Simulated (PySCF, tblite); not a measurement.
# C4H6Cl4Ge: geometry, infrared bands and NMR shifts

What infrared bands and NMR shifts should C4H6Cl4Ge (`Cl[C@@H]1C[C@@H](C(Cl)(Cl)Cl)[GeH2]1`) show?

The runs use tblite 0.8.0 and PySCF 2.14.0, with density-fitted response routines of our own; the level of theory stands in each step. All values are computed, except where a source is named. Atoms are numbered from 0 throughout.

## Step 1: The molecule as given

15 atoms, charge 0, multiplicity 1; geometry from: force field or distance geometry start.

Bonds of the start (Å): Cl0–C1 1.77, C1–C2 1.53, C2–C3 1.53, C3–C4 1.55, C4–Cl5 1.78, C4–Cl6 1.79, C4–Cl7 1.79, C3–Ge8 1.96, Ge8–C1 1.95, C1–H9 1.13, C2–H10 1.11, C2–H11 1.12, C3–H12 1.09, Ge8–H13 1.55, Ge8–H14 1.55.

## Step 2: Relaxing the molecule with GFN2-xTB

What the job is given:

```
{"job": {"kind": "relax", "xc": "GFN2-xTB", "basis": "xTB"}, "charge": 0, "multiplicity": 1}
Cl    -2.941600    -0.629600    -1.035700
C     -1.605000    -0.479300     0.111400
C     -0.881500     0.867800     0.037700
C      0.470100     0.352600    -0.458300
C      1.658500     0.649300     0.495600
Cl     1.387700     0.096200     2.166600
Cl     1.955700     2.412200     0.515600
Cl     3.141000    -0.129600    -0.129700
Ge    -0.071000    -1.528100    -0.470100
H     -1.903100    -0.743700     1.163500
H     -0.850500     1.365300     1.026100
H     -1.354200     1.543400    -0.717900
H      0.676000     0.688400    -1.476800
H      0.553900    -2.382200     0.655900
H     -0.240400    -2.074500    -1.905900
```

Launch:

```console
$ OMP_NUM_THREADS=1 python probes_run.py task.json out
```

One launch serves the whole session: the jobs run in the order shown.

Standard output:

```text
step      E/eV     max force
  0    -862.94536    2.008
  1    -863.08978    0.695
  2    -863.15554    0.740
  3    -863.21135    0.794
  4    -863.26624    0.601
  5    -863.29234    0.419
  6    -863.31072    0.314
  7    -863.32423    0.348
  8    -863.33512    0.280
  9    -863.34116    0.205
 10    -863.34503    0.142
 11    -863.34808    0.173
 12    -863.35106    0.144
 13    -863.35387    0.150
 14    -863.35609    0.139
 15    -863.35761    0.099
 16    -863.35871    0.077
 17    -863.35960    0.083
 18    -863.36047    0.088
 19    -863.36141    0.091
 20    -863.36229    0.089
 21    -863.36299    0.079
 22    -863.36358    0.090
 23    -863.36424    0.075
 24    -863.36501    0.096
 25    -863.36578    0.070
 26    -863.36640    0.069
 27    -863.36690    0.062
 28    -863.36729    0.061
 29    -863.36755    0.040
 30    -863.36767    0.024
 31    -863.36775    0.022
 32    -863.36786    0.041
 33    -863.36798    0.041
 34    -863.36809    0.028
 35    -863.36818    0.027
 36    -863.36827    0.033
 37    -863.36838    0.045
 38    -863.36849    0.039
 39    -863.36858    0.025
 40    -863.36864    0.024
 41    -863.36871    0.032
 42    -863.36881    0.044
 43    -863.36894    0.041
 44    -863.36907    0.034
 45    -863.36920    0.029
 46    -863.36932    0.028
 47    -863.36948    0.037
 48    -863.36972    0.056
 49    -863.37010    0.063
 50    -863.37067    0.066
 51    -863.37142    0.065
 52    -863.37232    0.084
 53    -863.37333    0.106
 54    -863.37452    0.120
 55    -863.37585    0.126
 56    -863.37716    0.127
 57    -863.37816    0.098
 58    -863.37832    0.146
 59    -863.37967    0.090
 60    -863.38025    0.053
 61    -863.38168    0.080
 62    -863.38253    0.087
 63    -863.38369    0.088
 64    -863.38482    0.084
 65    -863.38602    0.067
 66    -863.38673    0.075
 67    -863.38731    0.066
 68    -863.38777    0.052
 69    -863.38819    0.058
 70    -863.38854    0.035
 71    -863.38879    0.038
 72    -863.38894    0.033
 73    -863.38905    0.034
 74    -863.38916    0.024
 75    -863.38925    0.020
 76    -863.38933    0.020
 77    -863.38940    0.019
 78    -863.38948    0.021
 79    -863.38956    0.022
 80    -863.38962    0.020
 81    -863.38967    0.016
 82    -863.38971    0.015
 83    -863.38975    0.020
 84    -863.38980    0.020
 85    -863.38984    0.013
 86    -863.38986    0.010
 87    -863.38988    0.010
 88    -863.38989    0.010
```

The steps of the relaxation: (not every step is listed)

```
step  energy from step 0 (eV)  largest force (eV/Å)
   0                   0.0000                2.0078
   1                  -0.1444                0.6945
   2                  -0.2102                0.7403
   3                  -0.2660                0.7941
   4                  -0.3209                0.6008
   5                  -0.3470                0.4187
   6                  -0.3654                0.3135
   7                  -0.3789                0.3483
   8                  -0.3898                0.2805
  15                  -0.4122                0.0992
  22                  -0.4182                0.0901
  29                  -0.4222                0.0398
  36                  -0.4229                0.0326
  43                  -0.4236                0.0412
  50                  -0.4253                0.0656
  57                  -0.4328                0.0981
  64                  -0.4395                0.0843
  71                  -0.4434                0.0378
  78                  -0.4441                0.0215
  83                  -0.4444                0.0201
  84                  -0.4444                0.0203
  85                  -0.4445                0.0127
  86                  -0.4445                0.0102
  87                  -0.4445                0.0104
  88                  -0.4445                0.0097
```

Distances of close pairs at the start and the end, largest changes first:

```
   bond  before (Å)  after (Å)  change (Å)
 C1–Ge8       1.947      2.010      +0.063
  C3–C4       1.552      1.494      -0.059
 C3–Ge8       1.957      2.011      +0.054
Ge8–H13       1.545      1.505      -0.040
Ge8–H14       1.546      1.506      -0.039
  C1–H9       1.125      1.087      -0.038
 C2–H11       1.118      1.089      -0.030
 C2–H10       1.107      1.090      -0.017
```

The next job starts from the end point, and lists it.

## Step 3: Harmonic vibrations with GFN2-xTB

What the job is given:

```
{"job": {"kind": "ir", "xc": "GFN2-xTB", "basis": "xTB"}, "charge": 0, "multiplicity": 1}
Cl    -3.111788    -0.688127    -0.535113
C     -1.548250    -0.454104     0.270764
C     -0.864894     0.862748    -0.138336
C      0.555065     0.400342    -0.527431
C      1.582016     0.641860     0.529928
Cl     1.068001    -0.107092     2.044964
Cl     1.876572     2.375970     0.827244
Cl     3.108311    -0.120211     0.040287
Ge    -0.027903    -1.524005    -0.493841
H     -1.738078    -0.527120     1.338714
H     -0.872189     1.613249     0.652132
H     -1.361607     1.286146    -1.009874
H      0.906894     0.848997    -1.456715
H      0.762061    -2.530610     0.298413
H     -0.338625    -2.070054    -1.863048
```

Standard output:

```text
mode    cm-1     km/mol
  1      50.2      1.68
  2      57.2      0.28
  3     106.7      2.30
  4     146.5      0.61
  5     155.6      2.79
  6     176.2      1.27
  7     206.0      4.78
  8     256.1      4.10
  9     268.3      2.78
 10     329.2      3.36
 11     366.0      2.86
 12     430.4      8.82
 13     443.9     13.36
 14     476.5     22.29
 15     544.0    107.02
 16     548.2     61.54
 17     591.8     10.74
 18     637.5     37.03
 19     698.6     60.62
 20     702.7      8.67
 21     769.6     55.57
 22     815.2     91.39
 23     903.2      3.75
 24     966.4      4.65
 25    1029.5     23.28
 26    1069.3     36.84
 27    1100.3      3.97
 28    1110.1      1.40
 29    1160.4      3.65
 30    1215.3      4.39
 31    1262.3     12.34
 32    1281.2      3.46
 33    1462.8     10.76
 34    1919.1    121.88
 35    2002.5    459.99
 36    2965.5     14.47
 37    2970.8      3.01
 38    2992.1     23.95
 39    3009.4      8.77
```

The strongest bands and the atoms that carry them (share of the mass-weighted mode):

```
cm⁻¹  km/mol                        atoms
 544   107.0  H13 35 %, H14 21 %, C3 14 %
 548    61.5  H14 26 %, C1 14 %, H13 12 %
 638    37.0             C4 37 %, C3 21 %
 699    60.6   C4 47 %, C3 17 %, H12 10 %
 770    55.6  C1 27 %, H13 22 %, H14 22 %
 815    91.4  H13 28 %, H14 25 %, C1 16 %
1919   121.9           H13 58 %, H14 41 %
2002   460.0           H14 58 %, H13 41 %
```

## Step 4: Shielding tensors: PBE0/pcSseg-1

Same as in step 3 but for these lines:

```diff
@@ -1,2 +1,2 @@
-{"job": {"kind": "ir", "xc": "GFN2-xTB", "basis": "xTB"}, "charge": 0, "multiplicity": 1}
+{"job": {"kind": "nmr", "xc": "PBE0", "basis": "pcSseg-1"}, "charge": 0, "multiplicity": 1}
 Cl    -3.111788    -0.688127    -0.535113
```

Method: GIAO PBE0/pcSseg-1 NMR shielding, non-relativistic, gas phase.

Standard output:

```text
coarse grid: 68232 points
cycle   1  E = -4072.3063784099  dE =  6.142e-01  |g| = 1.015e+00  |ddm| = 3.997e+00
cycle   2  E = -4072.1401324338  dE =  1.662e-01  |g| = 1.331e+00  |ddm| = 1.648e+00
cycle   3  E = -4072.4183574069  dE = -2.782e-01  |g| = 2.466e-01  |ddm| = 1.237e+00
cycle   4  E = -4072.4307315789  dE = -1.237e-02  |g| = 9.103e-02  |ddm| = 3.163e-01
cycle   5  E = -4072.4323216022  dE = -1.590e-03  |g| = 1.465e-02  |ddm| = 9.444e-02
cycle   6  E = -4072.4323733065  dE = -5.170e-05  |g| = 4.368e-03  |ddm| = 2.118e-02
cycle   7  E = -4072.4323770081  dE = -3.702e-06  |g| = 1.450e-03  |ddm| = 5.380e-03
final grid: 137088 points
cycle   8  E = -4072.4324573682  dE =  4.337e-07  |g| = 2.023e-03  |ddm| = 4.141e-03
cycle   9  E = -4072.4324558967  dE =  1.471e-06  |g| = 3.136e-03  |ddm| = 5.077e-03
cycle  10  E = -4072.4324583790  dE = -2.482e-06  |g| = 2.250e-04  |ddm| = 3.154e-03
cycle  11  E = -4072.4324583892  dE = -1.019e-08  |g| = 4.375e-05  |ddm| = 2.496e-04
cycle  12  E = -4072.4324583895  dE = -3.265e-10  |g| = 8.909e-06  |ddm| = 4.559e-05
converged SCF energy = -4072.4324583895

GIAO shielding tensors (ppm)
atom      isotropic    diamagn.    paramagn.     s11        s22        s33       span
  0 Cl     780.583    1144.630    -364.047    554.534    754.906   1032.307    477.773
  1 C      131.366     244.937    -113.571    100.323    137.641    156.133     55.811
  2 C      141.569     243.858    -102.288    113.129    138.684    172.894     59.765
  3 C      123.574     247.146    -123.571    103.392    130.342    136.989     33.597
  4 C       62.298     240.217    -177.918     54.110     63.829     68.956     14.845
  5 Cl     503.612    1145.468    -641.856    194.573    403.697    912.566    717.994
  6 Cl     478.429    1144.363    -665.933    138.974    337.643    958.670    819.697
  7 Cl     457.876    1144.727    -686.852    149.709    268.204    955.714    806.005
  8 Ge    1405.862    2752.401   -1346.539   1299.011   1395.943   1522.633    223.621
  9 H       27.140      27.658      -0.517     20.720     29.143     31.559     10.839
 10 H       28.428      27.556       0.872     23.754     29.101     32.429      8.675
 11 H       28.942      28.783       0.160     24.198     29.438     33.191      8.993
 12 H       28.324      29.625      -1.301     24.091     29.502     31.379      7.288
 13 H       26.206      26.989      -0.783     19.393     23.161     36.063     16.670
 14 H       26.825      27.511      -0.686     20.742     22.119     37.614     16.872
```

Run time: 1.8 min. Hardware: 1 thread of Arm Neoverse N1, shared host; peak memory 1.1 GiB.

Shifts follow as δ = σ(reference) − σ, with reference shieldings (ppm) from runs at the same level and on the same kind of geometry: 1H TMS 31.72, 13C TMS 186.9, 73Ge GeMe4 1331, 35Cl HCl 950. The references are single molecules in the gas phase. Atoms listed in one row are averaged.

```
        atoms                                                  environment  σ (ppm)  δ (ppm)
           C4                  fully substituted sp3 carbon bonded to 3 Cl     62.3    124.6
           C3                                          sp3 CH bonded to Ge    123.6     63.4
           C1                                   sp3 CH bonded to Cl and Ge    131.4     55.6
           C2                                            sp3 CH2 in a ring    141.6     45.4
          H13  hydrogen on a germanium bonded to 2 C, in a 4-membered ring    26.21     5.51
          H14  hydrogen on a germanium bonded to 2 C, in a 4-membered ring    26.82     4.89
           H9                    hydrogen on an sp3 CH bonded to Cl and Ge    27.14     4.58
          H12                           hydrogen on an sp3 CH bonded to Ge    28.32     3.39
          H10                             hydrogen on an sp3 CH2 in a ring    28.43     3.29
          H11                             hydrogen on an sp3 CH2 in a ring    28.94     2.77
Cl5, Cl6, Cl7                                         chlorine bonded to C      480      470
          Cl0                                         chlorine bonded to C      781      169
          Ge8           germanium bonded to 2 C, 2 H, in a 4-membered ring     1406      -75
```

The run also stored atomic charges by several schemes (e):

```
        atoms  Mulliken    IAO  Hirshfeld  ESP fit
          Cl0     -0.11  -0.10      -0.08    -0.13
           C1     -0.45  -0.33      -0.08    -0.29
           C2     -0.03  -0.27      -0.09    -0.13
           C3     -0.40  -0.35      -0.13    -0.23
           C4     -0.34   0.03       0.09    -0.58
Cl5, Cl6, Cl7      0.04  -0.04      -0.02     0.11
          Ge8      0.51   0.61       0.32     0.40
```

Mayer bond orders: Cl0–C1 0.97, C1–C2 0.91, C2–C3 0.96, C3–C4 0.90, C4–Cl5 1.00, C4–Cl6 1.05, C4–Cl7 1.05, C3–Ge8 0.83, Ge8–C1 0.84.

Ring of atoms C1, C2, C3, Ge8: NICS(0) -1.0, NICS(1) -1.0, NICS(1)zz 0.5 ppm (means of both faces).

The two faces differ (NICS(1)zz 4.8 and -3.8 ppm).

## Step 5: Outcome

```
                                                                quantity                                   value
                               strongest single infrared mode (GFN2-xTB)                   2002 cm⁻¹, 460 km/mol
                                            zero-point energy (GFN2-xTB)                           53.2 kcal/mol
                                  13C shifts against TMS (PBE0/pcSseg-1)             124.6, 63.4, 55.6, 45.4 ppm
                                   1H shifts against TMS (PBE0/pcSseg-1)  5.51, 4.89, 4.58, 3.39, 3.29, 2.77 ppm
35Cl shifts against HCl (PBE0/pcSseg-1, means over atoms taken as alike)                            470, 169 ppm
                               73Ge shifts against GeMe4 (PBE0/pcSseg-1)                                 -75 ppm
```

**Reading.** The optimisation took 88 steps and gained 0.445 eV; among the close pairs (by a distance rule), C1–Ge8 changed most, from 1.947 to 2.010 Å. No mode is imaginary among the 39: a minimum at this level. The strongest single mode, at 2002 cm⁻¹, moves mainly H14 and H13. Unscaled tight-binding wavenumbers are off by several per cent, some by more. Its intensities can rank the bands wrongly. C4 stands next to heavy halogen, whose spin-orbit shielding this run leaves out, so the computed shift lies too far downfield, most of all for carbon beside Br or I. At PBE0/pcSseg-1: The widest tensor belongs to Cl5, Cl6, Cl7: span 781 ppm, with a paramagnetic part of -665 ppm. Spin-orbit coupling is left out, which matters for shieldings and couplings at and beside the heavy atoms.
